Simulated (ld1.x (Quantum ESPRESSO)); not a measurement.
# A TM potential for At, from input to tests, part 2 of 2

Task: generate the file, and judge it by its errors in other configurations, its logarithmic derivatives, its ghosts and its cutoff.

ld1.x (Quantum ESPRESSO) 7.5; LDA (PW92), scalar-relativistic. The steps go on from the part before.

## 3. Transferability test

File At.test.in:

```
 &input
   title='At', zed=85., rel=1, dft='PW', iswitch=2,
   config='[Xe] 4f14 5d10 6s1.75 6p5.25'
 /
 &test
   file_pseudo='At.UPF', nconf=10,
   configts(1)='6s1.75 6p5.25',
   configts(2)='6s2 6p5',
   configts(3)='6s2 6p4',
   configts(4)='6s2 6p3',
   configts(5)='6s1 6p5',
   configts(6)='6s1 6p6',
   configts(7)='6s2 6p4.5',
   configts(8)='6s2 6p2',
   configts(9)='6s1.75 6p5.25', lsdts(9)=1,
   configts(10)='6s2 6p5', lsdts(10)=1
 /
```

On the command line:

```console
ld1.x < At.test.in > At.test.out
```

At.test.out, the pseudopotential blocks:

```text
     ---------------------- Testing the pseudopotential ----------------------

     At
     scalar relativistic calculation

     atomic number is 85.00   valence charge is  7.00
     dft =PW   lsd =0 sic =0 latt =0  beta=0.20 tr2=1.0E-14
     mesh =1285 r(mesh) = 100.21809 xmin = -7.00 dx = 0.01250

     n l     nl             e AE (Ry)        e PS (Ry)    De AE-PS (Ry)
     1 0     6S   1( 1.75)       -1.46309       -1.46307       -0.00002
     2 1     6P   1( 5.25)       -0.51478       -0.51478        0.00000

     eps = 9.1E-15  iter = 15

     Etot =  -45711.672248 Ry,  -22855.836124 Ha, -621938.984741 eV
     Etotps =   -79.260720 Ry,     -39.630360 Ha,   -1078.397035 eV

     Ekin =       6.467533 Ry,       3.233767 Ha,      87.995274 eV
     Encl =     -42.017866 Ry,     -21.008933 Ha,    -571.682188 eV
     Ehrt =      18.056804 Ry,       9.028402 Ha,     245.675334 eV
     Ecxc =     -62.665855 Ry,     -31.332927 Ha,    -852.612392 eV
     (Ecc =     -56.764411 Ry,     -28.382206 Ha,    -772.319161 eV)
     Epseu=       0.898663 Ry,       0.449332 Ha,      12.226937 eV

     ---------------------- End of pseudopotential test ----------------------

     ---------------------- Testing the pseudopotential ----------------------

     At
     scalar relativistic calculation

     atomic number is 85.00   valence charge is  7.00
     dft =PW   lsd =0 sic =0 latt =0  beta=0.20 tr2=1.0E-14
     mesh =1285 r(mesh) = 100.21809 xmin = -7.00 dx = 0.01250

     n l     nl             e AE (Ry)        e PS (Ry)    De AE-PS (Ry)
     1 0     6S   1( 2.00)       -1.44515       -1.44385       -0.00130
     2 1     6P   1( 5.00)       -0.50336       -0.50335       -0.00001

     eps = 1.2E-15  iter = 17

     Etot =  -45711.908467 Ry,  -22855.954233 Ha, -621942.198666 eV
     Etotps =   -79.496815 Ry,     -39.748407 Ha,   -1081.609267 eV
     dEtot_ae =      -0.236219 Ry
     dEtot_ps =      -0.236095 Ry,   Delta E=      -0.000124 Ry

     Ekin =       6.461157 Ry,       3.230579 Ha,      87.908523 eV
     Encl =     -42.222913 Ry,     -21.111456 Ha,    -574.471995 eV
     Ehrt =      18.148863 Ry,       9.074431 Ha,     246.927858 eV
     Ecxc =     -62.727683 Ry,     -31.363842 Ha,    -853.453609 eV
     (Ecc =     -56.764411 Ry,     -28.382206 Ha,    -772.319161 eV)
     Epseu=       0.843761 Ry,       0.421881 Ha,      11.479956 eV

     ---------------------- End of pseudopotential test ----------------------

     ---------------------- Testing the pseudopotential ----------------------

     At
     scalar relativistic calculation

     atomic number is 85.00   valence charge is  7.00
     dft =PW   lsd =0 sic =0 latt =0  beta=0.20 tr2=1.0E-14
     mesh =1285 r(mesh) = 100.21809 xmin = -7.00 dx = 0.01250

     n l     nl             e AE (Ry)        e PS (Ry)    De AE-PS (Ry)
     1 0     6S   1( 2.00)       -2.07148       -2.07078       -0.00069
     2 1     6P   1( 4.00)       -1.07993       -1.08037        0.00044

     eps = 2.8E-16  iter = 12

     Etot =  -45711.123006 Ry,  -22855.561503 Ha, -621931.511925 eV
     Etotps =   -78.710814 Ry,     -39.355407 Ha,   -1070.915181 eV
     dEtot_ae =       0.549242 Ry
     dEtot_ps =       0.549906 Ry,   Delta E=      -0.000664 Ry

     Ekin =       6.131644 Ry,       3.065822 Ha,      83.425264 eV
     Encl =     -37.602016 Ry,     -18.801008 Ha,    -511.601491 eV
     Ehrt =      14.153844 Ry,       7.076922 Ha,     192.572854 eV
     Ecxc =     -62.164955 Ry,     -31.082478 Ha,    -845.797302 eV
     (Ecc =     -56.764411 Ry,     -28.382206 Ha,    -772.319161 eV)
     Epseu=       0.770670 Ry,       0.385335 Ha,      10.485494 eV

     ---------------------- End of pseudopotential test ----------------------

     ---------------------- Testing the pseudopotential ----------------------

     At
     scalar relativistic calculation

     atomic number is 85.00   valence charge is  7.00
     dft =PW   lsd =0 sic =0 latt =0  beta=0.20 tr2=1.0E-14
     mesh =1285 r(mesh) = 100.21809 xmin = -7.00 dx = 0.01250

     n l     nl             e AE (Ry)        e PS (Ry)    De AE-PS (Ry)
     1 0     6S   1( 2.00)       -2.76352       -2.76491        0.00139
     2 1     6P   1( 3.00)       -1.71689       -1.71891        0.00202

     eps = 2.8E-16  iter = 12

     Etot =  -45709.729682 Ry,  -22854.864841 Ha, -621912.554794 eV
     Etotps =   -77.315676 Ry,     -38.657838 Ha,   -1051.933356 eV
     dEtot_ae =       1.942565 Ry
     dEtot_ps =       1.945045 Ry,   Delta E=      -0.002479 Ry

     Ekin =       5.612090 Ry,       2.806045 Ha,      76.356371 eV
     Encl =     -32.436158 Ry,     -16.218079 Ha,    -441.316416 eV
     Ehrt =      10.378157 Ry,       5.189079 Ha,     141.202026 eV
     Ecxc =     -61.521013 Ry,     -30.760506 Ha,    -837.036023 eV
     (Ecc =     -56.764411 Ry,     -28.382206 Ha,    -772.319161 eV)
     Epseu=       0.651248 Ry,       0.325624 Ha,       8.860687 eV

     ---------------------- End of pseudopotential test ----------------------

     ---------------------- Testing the pseudopotential ----------------------

     At
     scalar relativistic calculation

     atomic number is 85.00   valence charge is  7.00
     dft =PW   lsd =0 sic =0 latt =0  beta=0.20 tr2=1.0E-14
     mesh =1285 r(mesh) = 100.21809 xmin = -7.00 dx = 0.01250

     n l     nl             e AE (Ry)        e PS (Ry)    De AE-PS (Ry)
     1 0     6S   1( 1.00)       -2.14583       -2.15251        0.00668  !
     2 1     6P   1( 5.00)       -1.13140       -1.13251        0.00112

     eps = 7.9E-15  iter = 11

     Etot =  -45710.120079 Ry,  -22855.060040 Ha, -621917.866414 eV
     Etotps =   -77.705792 Ry,     -38.852896 Ha,   -1057.241165 eV
     dEtot_ae =       1.552168 Ry
     dEtot_ps =       1.554928 Ry,   Delta E=      -0.002759 Ry

     Ekin =       6.138717 Ry,       3.069359 Ha,      83.521504 eV
     Encl =     -36.762378 Ry,     -18.381189 Ha,    -500.177634 eV
     Ehrt =      13.807736 Ry,       6.903868 Ha,     187.863818 eV
     Ecxc =     -61.894517 Ry,     -30.947259 Ha,    -842.117808 eV
     (Ecc =     -56.764411 Ry,     -28.382206 Ha,    -772.319161 eV)
     Epseu=       1.004650 Ry,       0.502325 Ha,      13.668955 eV

     ---------------------- End of pseudopotential test ----------------------

     ---------------------- Testing the pseudopotential ----------------------

     At
     scalar relativistic calculation

     atomic number is 85.00   valence charge is  7.00
     dft =PW   lsd =0 sic =0 latt =0  beta=0.20 tr2=1.0E-14
     mesh =1285 r(mesh) = 100.21809 xmin = -7.00 dx = 0.01250

     n l     nl             e AE (Ry)        e PS (Ry)    De AE-PS (Ry)
     1 0     6S   1( 1.00)       -1.51539       -1.52039        0.00499
     2 1     6P   1( 6.00)       -0.54812       -0.54832        0.00020

     eps = 3.8E-15  iter = 14

     Etot =  -45710.953953 Ry,  -22855.476976 Ha, -621929.211841 eV
     Etotps =   -78.540642 Ry,     -39.270321 Ha,   -1068.599868 eV
     dEtot_ae =       0.718295 Ry
     dEtot_ps =       0.720078 Ry,   Delta E=      -0.001784 Ry

     Ekin =       6.475962 Ry,       3.237981 Ha,      88.109954 eV
     Encl =     -41.411032 Ry,     -20.705516 Ha,    -563.425799 eV
     Ehrt =      17.799579 Ry,       8.899789 Ha,     242.175609 eV
     Ecxc =     -62.474773 Ry,     -31.237386 Ha,    -850.012587 eV
     (Ecc =     -56.764411 Ry,     -28.382206 Ha,    -772.319161 eV)
     Epseu=       1.069622 Ry,       0.534811 Ha,      14.552955 eV

     ---------------------- End of pseudopotential test ----------------------

     ---------------------- Testing the pseudopotential ----------------------

     At
     scalar relativistic calculation

     atomic number is 85.00   valence charge is  7.00
     dft =PW   lsd =0 sic =0 latt =0  beta=0.20 tr2=1.0E-14
     mesh =1285 r(mesh) = 100.21809 xmin = -7.00 dx = 0.01250

     n l     nl             e AE (Ry)        e PS (Ry)    De AE-PS (Ry)
     1 0     6S   1( 2.00)       -1.74879       -1.74765       -0.00114
     2 1     6P   1( 4.50)       -0.78296       -0.78308        0.00012

     eps = 4.5E-15  iter = 14

     Etot =  -45711.587828 Ry,  -22855.793914 Ha, -621937.836149 eV
     Etotps =   -79.176001 Ry,     -39.588000 Ha,   -1077.244371 eV
     dEtot_ae =       0.084420 Ry
     dEtot_ps =       0.084719 Ry,   Delta E=      -0.000299 Ry

     Ekin =       6.320638 Ry,       3.160319 Ha,      85.996666 eV
     Encl =     -39.990962 Ry,     -19.995481 Ha,    -544.104759 eV
     Ehrt =      16.139737 Ry,       8.069869 Ha,     219.592311 eV
     Ecxc =     -62.458272 Ry,     -31.229136 Ha,    -849.788080 eV
     (Ecc =     -56.764411 Ry,     -28.382206 Ha,    -772.319161 eV)
     Epseu=       0.812858 Ry,       0.406429 Ha,      11.059491 eV

     ---------------------- End of pseudopotential test ----------------------

     ---------------------- Testing the pseudopotential ----------------------

     At
     scalar relativistic calculation

     atomic number is 85.00   valence charge is  7.00
     dft =PW   lsd =0 sic =0 latt =0  beta=0.20 tr2=1.0E-14
     mesh =1285 r(mesh) = 100.21809 xmin = -7.00 dx = 0.01250

     n l     nl             e AE (Ry)        e PS (Ry)    De AE-PS (Ry)
     1 0     6S   1( 2.00)       -3.50637       -3.51199        0.00563  !
     2 1     6P   1( 2.00)       -2.40093       -2.40630        0.00538  !

     eps = 6.0E-15  iter = 13

     Etot =  -45707.675329 Ry,  -22853.837665 Ha, -621884.603897 eV
     Etotps =   -75.256751 Ry,     -37.628375 Ha,   -1023.920255 eV
     dEtot_ae =       3.996918 Ry
     dEtot_ps =       4.003969 Ry,   Delta E=      -0.007051 Ry

     Ekin =       4.909905 Ry,       2.454953 Ha,      66.802667 eV
     Encl =     -26.847882 Ry,     -13.423941 Ha,    -365.284047 eV
     Ehrt =       7.015780 Ry,       3.507890 Ha,      95.454544 eV
     Ecxc =     -60.818229 Ry,     -30.409115 Ha,    -827.474166 eV
     (Ecc =     -56.764411 Ry,     -28.382206 Ha,    -772.319161 eV)
     Epseu=       0.483676 Ry,       0.241838 Ha,       6.580747 eV

     ---------------------- End of pseudopotential test ----------------------

     ---------------------- Testing the pseudopotential ----------------------

     At
     scalar relativistic calculation

     atomic number is 85.00   valence charge is  7.00
     dft =PW   lsd =1 sic =0 latt =0  beta=0.20 tr2=1.0E-14
     mesh =1285 r(mesh) = 100.21809 xmin = -7.00 dx = 0.01250

     n l     nl             e AE (Ry)        e PS (Ry)    De AE-PS (Ry)
     1 0     6S   1( 1.00)       -1.48005       -1.48009        0.00004
     2 1     6P   1( 3.00)       -0.53092       -0.53101        0.00009
     1 0     6S   2( 0.75)       -1.44377       -1.44377        0.00000
     2 1     6P   2( 2.25)       -0.49658       -0.49650       -0.00008

     eps = 7.8E-15  iter = 16

     Etot =  -45711.680937 Ry,  -22855.840469 Ha, -621939.102966 eV
     Etotps =   -79.269451 Ry,     -39.634725 Ha,   -1078.515818 eV
     dEtot_ae =      -0.008689 Ry
     dEtot_ps =      -0.008730 Ry,   Delta E=       0.000041 Ry

     Ekin =       6.469976 Ry,       3.234988 Ha,      88.028514 eV
     Encl =     -42.023680 Ry,     -21.011840 Ha,    -571.761292 eV
     Ehrt =      18.060612 Ry,       9.030306 Ha,     245.727146 eV
     Ecxc =     -62.675581 Ry,     -31.337790 Ha,    -852.744719 eV
     (Ecc =     -56.764411 Ry,     -28.382206 Ha,    -772.319161 eV)
     Epseu=       0.899222 Ry,       0.449611 Ha,      12.234534 eV

     ---------------------- End of pseudopotential test ----------------------

     ---------------------- Testing the pseudopotential ----------------------

     At
     scalar relativistic calculation

     atomic number is 85.00   valence charge is  7.00
     dft =PW   lsd =1 sic =0 latt =0  beta=0.20 tr2=1.0E-14
     mesh =1285 r(mesh) = 100.21809 xmin = -7.00 dx = 0.01250

     n l     nl             e AE (Ry)        e PS (Ry)    De AE-PS (Ry)
     1 0     6S   1( 1.00)       -1.46023       -1.45910       -0.00113
     2 1     6P   1( 3.00)       -0.51948       -0.51954        0.00006
     1 0     6S   2( 1.00)       -1.42746       -1.42599       -0.00147
     2 1     6P   2( 2.00)       -0.48475       -0.48466       -0.00008

     eps = 1.6E-15  iter = 17

     Etot =  -45711.917131 Ry,  -22855.958566 Ha, -621942.316552 eV
     Etotps =   -79.505521 Ry,     -39.752761 Ha,   -1081.727722 eV
     dEtot_ae =      -0.244884 Ry
     dEtot_ps =      -0.244801 Ry,   Delta E=      -0.000083 Ry

     Ekin =       6.464603 Ry,       3.232301 Ha,      87.955401 eV
     Encl =     -42.230104 Ry,     -21.115052 Ha,    -574.569831 eV
     Ehrt =      18.153827 Ry,       9.076914 Ha,     246.995403 eV
     Ecxc =     -62.738028 Ry,     -31.369014 Ha,    -853.594355 eV
     (Ecc =     -56.764411 Ry,     -28.382206 Ha,    -772.319161 eV)
     Epseu=       0.844180 Ry,       0.422090 Ha,      11.485661 eV

     ---------------------- End of pseudopotential test ----------------------
```

The tests as a table, with energies relative to 6s1.75 6p5.25. Spin-polarised rows fill open shells by Hund's rule and count from the unpolarised reference.

| valence configuration | charge | ΔE all-electron (eV) | error AE − PS (meV) |
| --- | --- | --- | --- |
| 6s2 6p5 | 0 | -3.214 | -1.7 |
| 6s2 6p4 | +1 | 7.473 | -9.0 |
| 6s2 6p3 | +2 | 26.430 | -34 |
| 6s1 6p5 | +1 | 21.118 | -38 |
| 6s1 6p6 | 0 | 9.773 | -24 |
| 6s2 6p4.5 | +0.5 | 1.149 | -4.1 |
| 6s2 6p2 | +3 | 54.381 | -96 |
| 6s1.75 6p5.25 (spin-polarised) | 0 | -0.118 | +0.6 |
| 6s2 6p5 (spin-polarised) | 0 | -3.332 | -1.1 |

## 4. Does it scatter like the atom?

Taken from the files of the generation run. The phase is arctan(r·u′/u) with u = r·R, unwrapped, with energies in Ry. A pole is an energy at which the radial function vanishes at the test radius. The pseudo phase is shifted by a multiple of π to meet the all-electron one at the reference energy. Levels narrower than the energy grid can be missing from the poles. The last column is the largest difference on the grid between −1 and +1 Ry.

```tsv
channel	radius (bohr)	reference (Ry)	poles AE	poles PS	window around the reference with phases within 0.05 rad (Ry)	largest difference near zero (rad)
s	2.34	-1.46	0.06	-0.15, 1.66	below 0.1	0.799
p	2.34	-0.51	2.27	2.17	the whole range	0.004
```

Phases (rad) along the scan:

```csv
E (Ry),s AE,s PS,p AE,p PS
-3.00,1.089,1.081,1.244,1.241
-2.52,0.863,0.850,1.190,1.187
-2.04,0.184,0.167,1.105,1.102
-1.56,-0.892,-0.893,0.952,0.949
-1.08,-1.304,-1.307,0.617,0.614
-0.60,-1.463,-1.474,-0.148,-0.148
-0.12,-1.548,-1.577,-0.901,-0.903
0.36,-1.604,-1.684,-1.230,-1.234
0.84,-1.648,-2.447,-1.383,-1.388
1.32,-1.687,-4.627,-1.471,-1.476
1.80,-1.726,-4.733,-1.529,-1.535
2.28,-1.768,-4.783,-1.572,-1.580
2.76,-1.820,-4.821,-1.608,-1.618
3.24,-1.890,-4.857,-1.639,-1.652
3.72,-1.996,-4.896,-1.670,-1.687
4.20,-2.182,-4.941,-1.703,-1.724
4.68,-2.570,-5.000,-1.739,-1.770
```

## 5. Plane-wave convergence, by spherical Bessel functions

This step uses the generator's waves and projectors in a separate script. Basis: spherical Bessel functions vanishing at 20 bohr, q² up to the cutoff; potential fixed at the reference.

All-electron valence levels (Ry): 6p -0.5148, 6s -1.4631. The lowest levels of each channel (Ry) by cutoff; the last column sums, over occupied levels, occupation times the distance from the level at 400 Ry. A positive value at high cutoff is not a bound level.

```csv
cutoff (Ry),p #1,s #1,d #1,f #1,Σ f·Δε (mRy)
8,-0.4814,-1.2044,0.0203,0.1150,627.7
15,-0.5131,-1.2626,0.0150,0.1150,359.6
25,-0.5141,-1.3259,0.0000,0.1150,243.8
35,-0.5147,-1.4243,-0.0029,0.1150,68.1
50,-0.5148,-1.4550,-0.0045,0.1150,14.2
70,-0.5148,-1.4567,-0.0066,0.1150,11.0
100,-0.5148,-1.4582,-0.0069,0.1150,8.5
120,-0.5148,-1.4608,-0.0073,0.1150,3.9
180,-0.5148,-1.4624,-0.0074,0.1150,1.2
200,-0.5148,-1.4628,-0.0074,0.1150,0.5
260,-0.5148,-1.4629,-0.0075,0.1150,0.2
400,-0.5148,-1.4630,-0.0075,0.1150,0.0
```

The sum stays within 10 mRy from 100 Ry and within 1 mRy from 200 Ry. The sum leaves out empty levels, which can need more. Ghost test: no level below the all-electron spectrum of its channel (p, s, d, f tested).

## 6. Outcome

What follows sums up all 2 parts.

| quantity | value |
| --- | --- |
| cutoffs for 10 and 1 mRy, occupied levels | 100 Ry and 200 Ry |
| bound ghosts | none found |
| largest test error (AE − PS), unpolarised tests | -96 meV, for 6s2 6p2 |
| largest phase difference near zero energy, channels read | 0.799 rad |

In words: By total energies transferability is fair: the largest error is 96 meV on 54.4 eV, for 6s2 6p2. That test lies far up in energy; among those under 40 eV, nearer to bonding, the largest error is 38 meV. By its cutoff, 100 Ry for the looser tolerance, it is hard. The slowest occupied level is 6s: taken alone it needs 180 Ry to come within 1 mRy, against 25 Ry for 6p. No bound ghost shows below the valence levels. Of the channels read, s scatters worst near zero energy, by up to 0.80 rad. The pseudo curves have a pole with no partner nearby in the atom's: s at 1.66 Ry. At positive energy that is a spurious or a displaced resonance.

Cost: the calculation behind this took 2 s (wall time) on one thread of Arm Neoverse V1. The machine was shared with other jobs.
